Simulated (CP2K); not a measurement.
**GeSiH4O2 (SMILES [OH][Ge][O][SiH3]) at B3LYP/6-31G(d) (spherical functions)**

Aim: the energy change on altering one bond length of GeSiH4O2 at B3LYP/6-31G* (spherical functions), from 2 runs. 

The calculation is run with CP2K 2026.2.

6 further runs of the same task are left out: 2 that didn't finish, 4 set aside as unsound or not needed. Runs told in other sessions of the task aren't counted.

## 1. Starting point

GeSiH4O2 has 8 atoms, charge 0, and is taken as a singlet. SMILES: `[OH][Ge][O][SiH3]`. The coordinates come from a PBE0-D4/def2-TZVP relaxation. This is one conformer, not always the lowest.

Bond lengths: O1–Ge2 1.774 Å, Ge2–O3 1.800 Å, O3–Si4 1.640 Å, O1–H5 0.964 Å, Si4–H6 1.486 Å, Si4–H7 1.490 Å, Si4–H8 1.486 Å. Angles: O1–Ge2–O3 96.3°, Ge2–O3–Si4 137.6°, Ge2–O1–H5 112.5°, O3–Si4–H6 109.6°, O3–Si4–H7 110.8°, O3–Si4–H8 109.6°, H6–Si4–H7 108.8°, H6–Si4–H8 109.2°, H7–Si4–H8 108.8°.

## 2. A single-point energy at B3LYP/6-31G(d) (spherical functions)

The input, calc.inp:

```
&GLOBAL
    PROJECT calc
    RUN_TYPE ENERGY
    PRINT_LEVEL MEDIUM
&END GLOBAL
&FORCE_EVAL
    METHOD QS
    &DFT
        BASIS_SET_FILE_NAME ./6_31gs.basis
        POTENTIAL_FILE_NAME POTENTIAL
        CHARGE 0
        MULTIPLICITY 1
        ! Quickstep
        &QS
            METHOD GAPW
            EPS_DEFAULT 1.0E-10
        &END QS
        &MGRID
            CUTOFF 280
            REL_CUTOFF 50
            NGRIDS 4
        &END MGRID
        ! isolated system
        &POISSON
            PERIODIC NONE
            POISSON_SOLVER MULTIPOLE
        &END POISSON
        ! SCF settings
        &SCF
            SCF_GUESS ATOMIC
            EPS_SCF 1.0E-07
            MAX_SCF 100
            ADDED_MOS 3
            &DIAGONALIZATION
                ALGORITHM STANDARD
            &END DIAGONALIZATION
            &MIXING
                METHOD DIRECT_P_MIXING
                ALPHA 0.4
            &END MIXING
        &END SCF
        ! functional
        &XC
            &XC_FUNCTIONAL
                &HYB_GGA_XC_B3LYP
                &END HYB_GGA_XC_B3LYP
            &END XC_FUNCTIONAL
            ! exact exchange
            &HF
                FRACTION 0.2
                &SCREENING
                    EPS_SCHWARZ 1.0E-10
                    SCREEN_ON_INITIAL_P F
                &END SCREENING
                &INTERACTION_POTENTIAL
                    POTENTIAL_TYPE COULOMB
                &END INTERACTION_POTENTIAL
                &MEMORY
                    MAX_MEMORY 1050
                &END MEMORY
            &END HF
        &END XC
        &PRINT
            &MOMENTS
                PERIODIC F
                REFERENCE COM
                MAX_MOMENT 1
            &END MOMENTS
            &MO ON
                ENERGIES T
                OCCUPATION_NUMBERS T
                NDIGITS 6
                &EACH
                    QS_SCF 0
                &END EACH
                ADD_LAST NUMERIC
            &END MO
            &LOWDIN ON
            &END LOWDIN
            &HIRSHFELD OFF
            &END HIRSHFELD
            &MO_MOLDEN ON
                NDIGITS 8
            &END MO_MOLDEN
        &END PRINT
    &END DFT
    ! atoms, cell and kinds
    &SUBSYS
        &CELL
            ABC [angstrom] 10.7 11.8 9.2
            PERIODIC NONE
        &END CELL
        &COORD
            O      1.410100     2.505300     0.149500
            Ge     1.623900     0.902600    -0.581400
            O      0.084300     0.200200     0.031000
            Si    -0.715100    -1.229100    -0.056600
            H      0.587200     2.577300     0.646600
            H     -2.046000    -1.018000    -0.682500
            H      0.048600    -2.214700    -0.872700
            H     -0.900800    -1.780800     1.310300
        &END COORD
        &TOPOLOGY
            &CENTER_COORDINATES
            &END CENTER_COORDINATES
        &END TOPOLOGY
        &KIND O
            BASIS_SET 6-31Gs
            POTENTIAL ALL
            LEBEDEV_GRID 194
            RADIAL_GRID 100
        &END KIND
        &KIND Ge
            BASIS_SET 6-31Gs
            POTENTIAL ALL
            LEBEDEV_GRID 194
            RADIAL_GRID 100
        &END KIND
        &KIND Si
            BASIS_SET 6-31Gs
            POTENTIAL ALL
            LEBEDEV_GRID 194
            RADIAL_GRID 100
        &END KIND
        &KIND H
            BASIS_SET 6-31Gs
            POTENTIAL ALL
            LEBEDEV_GRID 194
            RADIAL_GRID 100
        &END KIND
    &END SUBSYS
&END FORCE_EVAL
```

Run with:

```bash
OMP_NUM_THREADS=1 cp2k.psmp -i calc.inp -o calc.out
```

What it wrote, cut to the lines that bear on the results:

```text
CP2K| version string:                                       CP2K version 2026.2
[...]
 GLOBAL| Method name                                                        CP2K
[...]
 GLOBAL| Run type                                                         ENERGY
[...]
 DFT| Spin restricted Kohn-Sham (RKS) calculation                            RKS
 DFT| Multiplicity                                                             1
[...]
 DFT| Charge                                                                   0
[...]
 FUNCTIONAL| HYB_GGA_XC_B3LYP:
[...]
 QS| Method:                                                                GAPW
[...]
 QS| Density cutoff [a.u.]:                                                140.0
[...]
 QS| Relative density cutoff [a.u.]:                                        25.0
[...]
                             - Atoms:                                          8
[...]
                             - Spherical basis functions:                     86
[...]
 Number of electrons:                                                         66
[...]
     1 P_Mix/Diag. 0.40E+00    8.2     0.48987882     -2519.4563466760 -2.52E+03
[...]
    16 DIIS/Diag.  0.15E-06    1.4     0.00000006     -2519.1852856692 -4.55E-13
  *** SCF run converged in    16 steps ***
[...]
  Overlap energy of the core charge distribution:               0.00000221196298
  Self energy of the core charge distribution:               -812.05785238122223
  Core Hamiltonian energy:                                  -1876.22694806257959
  Hartree energy:                                             200.48789961023130
  Exchange-correlation energy:                                -22.98386073209002
  Hartree-Fock Exchange energy:                               -23.13558988355362
[...]
                     Mulliken Population Analysis
 #  Atom  Element  Kind  Atomic population                           Net charge
       1     O        1          8.664175                             -0.664175
       2     Ge       2         31.416906                              0.583094
       3     O        1          8.633518                             -0.633518
       4     Si       3         13.418282                              0.581718
       5     H        4          0.582998                              0.417002
       6     H        4          1.088546                             -0.088546
       7     H        4          1.104784                             -0.104784
       8     H        4          1.090791                             -0.090791
 # Total charge                             66.000000                 -0.000000
[...]
  Dipole moment [Debye]
    X= -0.5575999E+00 Y= -0.6812249E+00 Z=  0.4336522E-01  Total=      0.8813997
 ENERGY| Total FORCE_EVAL ( QS ) energy [hartree]          -2519.185285669216682
[...]
```

It took 31 s on 1 thread of Arm Neoverse V2, shared host; peak memory 0.65 GiB.

## 3. The distorted shape at the same level

The input, gas.inp:

```
&GLOBAL
 PROJECT gas
 RUN_TYPE ENERGY
 PRINT_LEVEL MEDIUM
&END GLOBAL
&FORCE_EVAL
 METHOD QUICKSTEP
 &DFT
  BASIS_SET_FILE_NAME ./6_31gs.basis
  POTENTIAL_FILE_NAME POTENTIAL
  CHARGE 0
  MULTIPLICITY 1
  ! Quickstep
  &QS
   METHOD GAPW
   EPS_DEFAULT 1.0E-10
  &END QS
  &MGRID
   CUTOFF 280
   REL_CUTOFF 50
   NGRIDS 4
  &END MGRID
  &POISSON
   PERIODIC NONE
   POISSON_SOLVER MULTIPOLE
  &END POISSON
  &SCF
   SCF_GUESS ATOMIC
   EPS_SCF 1.0E-06
   MAX_SCF 40
   &OT ON
    MINIMIZER DIIS
    PRECONDITIONER FULL_ALL
   &END OT
   &OUTER_SCF
    EPS_SCF 1.0E-06
    MAX_SCF 8
   &END OUTER_SCF
  &END SCF
  &XC
   &XC_FUNCTIONAL
    &HYB_GGA_XC_B3LYP
    &END HYB_GGA_XC_B3LYP
   &END XC_FUNCTIONAL
   ! exact exchange
   &HF
    FRACTION 0.2
    &SCREENING
     EPS_SCHWARZ 1.0E-10
     SCREEN_ON_INITIAL_P F
    &END SCREENING
    &INTERACTION_POTENTIAL
     POTENTIAL_TYPE COULOMB
    &END INTERACTION_POTENTIAL
    &MEMORY
     MAX_MEMORY 1050
    &END MEMORY
   &END HF
  &END XC
  ! extra output
  &PRINT
   &MOMENTS
    PERIODIC F
    REFERENCE COM
    MAX_MOMENT 1
   &END MOMENTS
   &MO_CUBES
    NLUMO 1
    NHOMO -1
    WRITE_CUBE F
   &END MO_CUBES
   &LOWDIN ON
   &END LOWDIN
   &HIRSHFELD OFF
   &END HIRSHFELD
  &END PRINT
 &END DFT
 &SUBSYS
  &CELL
   ABC [angstrom] 11.7 11.8 9.5
   PERIODIC NONE
  &END CELL
  &COORD
   O      2.474780     2.336426     0.650201
   Ge     2.688580     0.733726    -0.080699
   O      1.148980     0.031326     0.531701
   Si     0.349580    -1.397974     0.444101
   H      1.651880     2.408426     1.147301
   H     -2.046000    -1.018000    -0.682500
   H      1.113280    -2.383574    -0.371999
   H      0.163880    -1.949674     1.811001
  &END COORD
  &TOPOLOGY
   &CENTER_COORDINATES
   &END CENTER_COORDINATES
  &END TOPOLOGY
  &KIND O
   BASIS_SET 6-31Gs
   POTENTIAL ALL
   LEBEDEV_GRID 194
   RADIAL_GRID 100
  &END KIND
  &KIND Ge
   BASIS_SET 6-31Gs
   POTENTIAL ALL
   LEBEDEV_GRID 194
   RADIAL_GRID 100
  &END KIND
  &KIND Si
   BASIS_SET 6-31Gs
   POTENTIAL ALL
   LEBEDEV_GRID 194
   RADIAL_GRID 100
  &END KIND
  &KIND H
   BASIS_SET 6-31Gs
   POTENTIAL ALL
   LEBEDEV_GRID 194
   RADIAL_GRID 100
  &END KIND
 &END SUBSYS
&END FORCE_EVAL
```

Run with:

```bash
OMP_NUM_THREADS=1 cp2k.psmp -i gas.inp > gas.out 2>&1
```

What it wrote, cut to the lines that bear on the results:

```text
CP2K| version string:                                       CP2K version 2026.2
[...]
 GLOBAL| Method name                                                        CP2K
[...]
 GLOBAL| Run type                                                         ENERGY
[...]
 DFT| Spin restricted Kohn-Sham (RKS) calculation                            RKS
 DFT| Multiplicity                                                             1
[...]
 DFT| Charge                                                                   0
[...]
 FUNCTIONAL| HYB_GGA_XC_B3LYP:
[...]
 QS| Method:                                                                GAPW
[...]
 QS| Density cutoff [a.u.]:                                                140.0
[...]
 QS| Relative density cutoff [a.u.]:                                        25.0
[...]
                             - Atoms:                                          8
[...]
                             - Spherical basis functions:                     86
[...]
 Number of electrons:                                                         66
[...]
     1 OT DIIS     0.15E+00    8.1     0.54866848     -2414.2459695508 -2.41E+03
[...]
    14 OT DIIS     0.15E+00    1.5     0.00000051     -2519.0676948850 -7.93E-10
  *** SCF run converged in    14 steps ***
[...]
  Overlap energy of the core charge distribution:               0.00000218068165
  Self energy of the core charge distribution:               -812.05785238122223
  Core Hamiltonian energy:                                  -1876.48516010638764
  Hartree energy:                                             200.76079078011597
  Exchange-correlation energy:                                -22.87130454804477
  Hartree-Fock Exchange energy:                               -23.09726103173356
[...]
  Dipole moment [Debye]
    X=  0.1597284E+01 Y= -0.6649977E+00 Z=  0.8587119E+00  Total=      1.9315598
[...]
 HOMO - LUMO gap [eV] :    4.042736
 ENERGY| Total FORCE_EVAL ( QS ) energy [hartree]          -2519.067694884951379
[...]
```

Run time: 92 s. Hardware: 1 thread of Arm Neoverse V2, shared host; peak memory 0.7 GiB.

## 4. What came out

At B3LYP/6-31G* (spherical functions):

| quantity | value |
| --- | --- |
| first shape: total energy | -2519.18529 Eh |
| first shape: dipole moment | 0.88 D |
| first shape: HOMO energy | -7.48 eV |
| first shape: LUMO energy | -1.86 eV |
| first shape: HOMO–LUMO gap | 5.62 eV |
| distorted shape: total energy | -2519.06769 Eh |
| distorted shape: dipole moment | 1.93 D |
| distorted shape: HOMO energy | -6.49 eV |
| distorted shape: LUMO energy | -2.45 eV |
| distorted shape: HOMO–LUMO gap | 4.04 eV |
| energy change with the Si4–H6 bond stretched from 1.486 to 2.674 Å | 3.200 eV |

With the Si4–H6 bond stretched from 1.486 to 2.674 Å the energy rises by 3.20 eV (309 kJ/mol). The first shape isn't relaxed at this level, so the change isn't measured from a minimum. A restricted reference can't describe the breaking bond well at this length.
